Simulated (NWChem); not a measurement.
# C2H2ClF; SMILES C=C(F)Cl

All runs: NWChem. All runs use the structure optimised with PBE0/def2-SVP.

For level TPSS/pcseg-2:

```yaml
highest occupied level (eV): -6.49
orbital gap (eV): 5.46
dipole (D): 1.19
```

Problem. Estimate the same quantities for level TPSS/def2-SVP.

Solution. 
| Property | Result |
|---|---|
| highest occupied level (eV) | -6.29 |
| orbital gap (eV) | 5.61 |
| dipole (D) | 1.05 |
